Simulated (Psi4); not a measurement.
# GeHF (SMILES [F][GeH]) at CCSD/def2-TZVPP

Aim: the vertical singlet–triplet gap of GeHF at CCSD/def2-TZVPP, from 2 runs. 

The results are computed with Psi4 1.11.

2 further runs of the same task are left out: 1 that didn't finish, 1 set aside as unsound or not needed.

## (1) The molecule

The species is GeHF (3 atoms), meant as a singlet with charge 0. SMILES: `[F][GeH]`. The coordinates come from a PBE0-D4/def2-TZVP relaxation.

Bond lengths: F1–Ge2 1.757 Å, Ge2–H3 1.609 Å. Angles: F1–Ge2–H3 94.2°.

## (2) A single-point energy at CCSD/def2-TZVPP

job.inp

```
memory 1600 MB

molecule {
  0 1
  F      0.672100     1.012600     0.469700
  Ge    -0.657900     0.195200    -0.335600
  H     -0.025200    -1.272700    -0.147400
  units angstrom
  symmetry c1
}

set globals {
  puream          true
  e_convergence   1e-09
  d_convergence   1e-08
  scf_type        pk
  num_frozen_docc 10
}

result, w = energy('ccsd/def2-TZVPP', return_wfn=True)
```

Command:

```bash
$ psi4 -i job.inp -o job.out -n 1
```

job.out:

```text
[...]
  Running in c1 symmetry.
[...]
  Nuclear repulsion =   99.212640357430828
[...]
  Multiplicity = 1
[...]
  Nalpha       = 21
  Nbeta        = 21
[...]
    Number of basis functions: 93
[...]
   @RHF iter   1: -2174.38631906316823   -3.57965e+00   2.81610e-02 DIIS/ADIIS
[...]
   @RHF iter  12: -2175.43815232791030   -1.36424e-12   1.93804e-09 DIIS
[...]
    Orbital Energies [Eh]
    ---------------------
    Doubly Occupied:
       1A   -405.272532     2A    -52.177707     3A    -46.265650
       4A    -46.263972     5A    -46.263124     6A    -26.252378
       7A     -7.221575     8A     -5.198428     9A     -5.193191
      10A     -5.189354    11A     -1.681955    12A     -1.672143
      13A     -1.667282    14A     -1.666240    15A     -1.660019
      16A     -1.523480    17A     -0.722913    18A     -0.628349
      19A     -0.613736    20A     -0.550132    21A     -0.360289
[...]
  @RHF Final Energy: -2175.43815232791030
   => Energetics <=
    Nuclear Repulsion Energy =             99.2126403574308284
    One-Electron Energy =               -3233.2126848453917773
    Two-Electron Energy =                 958.5618921600511158
    Total Energy =                      -2175.4381523279098474
[...]
 Multipole Moments:
 ------------------------------------------------------------------------------------
     Multipole            Electronic (a.u.)      Nuclear  (a.u.)        Total (a.u.)
 ------------------------------------------------------------------------------------
 L = 1.  Multiply by 2.5417464519 to convert [e a0] to [Debye]
 Dipole X            :         -2.8839354            2.1520645           -0.7318709
 Dipole Y            :          0.3487590           -0.7472827           -0.3985237
 Dipole Z            :         -0.0000000           -0.0000000           -0.0000000
 Magnitude           :                                                    0.8333404
[...]
      * MP2 total energy                      = -2175.920510092556015
[...]
      * CCSD total energy                     = -2175.927589868883388
[...]
```

It took 16 s on 1 thread of Intel Xeon 6975P-C (Granite Rapids), shared host; peak memory 0.64 GiB.

## (3) The triplet at the same level

fgeh.xyz

```xyz
3
FGeH
F      0.672100     1.012600     0.469700
Ge    -0.657900     0.195200    -0.335600
H     -0.025200    -1.272700    -0.147400
```

calc.py

```python
import psi4

psi4.set_memory(1600000000)
psi4.set_num_threads(1)
psi4.core.set_output_file('output.dat', False)

with open('fgeh.xyz') as f:
    atoms = ''.join(f.readlines()[2:])
geom = psi4.geometry('0 3\n' + atoms + 'symmetry c1')

psi4.set_options({
    'reference': 'uhf',
    'puream': True,
    'e_convergence': 1e-09,
    'd_convergence': 1e-08,
    'scf_type': 'pk',
    'num_frozen_docc': 10,
    'maxiter': 200,
})

E, wfn = psi4.energy('ccsd/def2-TZVPP', return_wfn=True)
print(f'total energy {E:.8f} hartree = {E * 27.211386:.5f} eV')
```

Command:

```bash
$ python calc.py
```

output.dat:

```text
[...]
  Running in c1 symmetry.
[...]
  Nuclear repulsion =   99.212640357430828
[...]
  Multiplicity = 3
[...]
  Nalpha       = 22
  Nbeta        = 20
[...]
    Number of basis functions: 93
[...]
   @UHF iter   1: -2174.27940408873110   -3.47273e+00   2.83793e-02 DIIS/ADIIS
[...]
   @UHF iter  16: -2175.38521144016613   -3.18323e-12   4.50149e-09 DIIS
[...]
   @S^2 Observed:                2.015345012E+00
[...]
    Orbital Energies [Eh]
    ---------------------
    Alpha Occupied:
       1A   -405.281387     2A    -52.185575     3A    -46.274851
       4A    -46.273110     5A    -46.271754     6A    -26.253836
       7A     -7.233037     8A     -5.210008     9A     -5.207207
      10A     -5.202856    11A     -1.690994    12A     -1.677979
      13A     -1.677238    14A     -1.677067    15A     -1.675378
      16A     -1.529303    17A     -0.757701    18A     -0.635996
      19A     -0.633544    20A     -0.586495    21A     -0.452818
      22A     -0.303141
    Alpha Virtual:
      23A      0.086437    24A      0.136133    25A      0.245190
[...]
  @UHF Final Energy: -2175.38521144016613
   => Energetics <=
    Nuclear Repulsion Energy =             99.2126403574308284
    One-Electron Energy =               -3232.8734984155521488
    Two-Electron Energy =                 958.2756466179555446
    Total Energy =                      -2175.3852114401661311
  UHF NO Occupations:
  HONO-2 :   20  A 1.9933527
  HONO-1 :   21  A 1.0000000
[...]
 Multipole Moments:
 ------------------------------------------------------------------------------------
     Multipole            Electronic (a.u.)      Nuclear  (a.u.)        Total (a.u.)
 ------------------------------------------------------------------------------------
 L = 1.  Multiply by 2.5417464519 to convert [e a0] to [Debye]
 Dipole X            :         -3.0811821            2.1520645           -0.9291176
 Dipole Y            :          0.3793057           -0.7472827           -0.3679770
 Dipole Z            :          0.0000000           -0.0000000           -0.0000000
 Magnitude           :                                                    0.9993331
[...]
      * MP2 total energy                      = -2175.847760445374206
[...]
      * CCSD total energy                     = -2175.853402586154971
```

Standard output:

```text
total energy -2175.85340259 hartree = -59207.98682 eV
```

Wall time 47 s (1 thread of Intel Xeon 6975P-C (Granite Rapids), shared host); peak memory 0.69 GiB.

## (4) Results

Level: CCSD/def2-TZVPP, 10 core orbitals frozen.

```
                                                           quantity           value
                                              singlet: total energy  -2175.92759 Eh
                       singlet: HOMO energy (Hartree–Fock orbitals)        -9.80 eV
                       singlet: LUMO energy (Hartree–Fock orbitals)         0.28 eV
                     singlet: HOMO–LUMO gap (Hartree–Fock orbitals)        10.09 eV
              singlet: correlation energy (10 core orbitals frozen)      -489.4 mEh
                                             singlet: T1 diagnostic           0.014
                                              triplet: total energy  -2175.85340 Eh
triplet: HOMO energy (Hartree–Fock orbitals) (highest over α and β)        -8.25 eV
 triplet: LUMO energy (Hartree–Fock orbitals) (lowest over α and β)        -0.84 eV
              triplet: correlation energy (10 core orbitals frozen)      -468.2 mEh
                         triplet: ⟨S²⟩ of the reference determinant           2.015
                                             triplet: T1 diagnostic           0.026
                   vertical energy of the triplet above the singlet        2.019 eV
```

In words: At this shape the triplet lies 2.02 eV (195 kJ/mol) above the singlet.
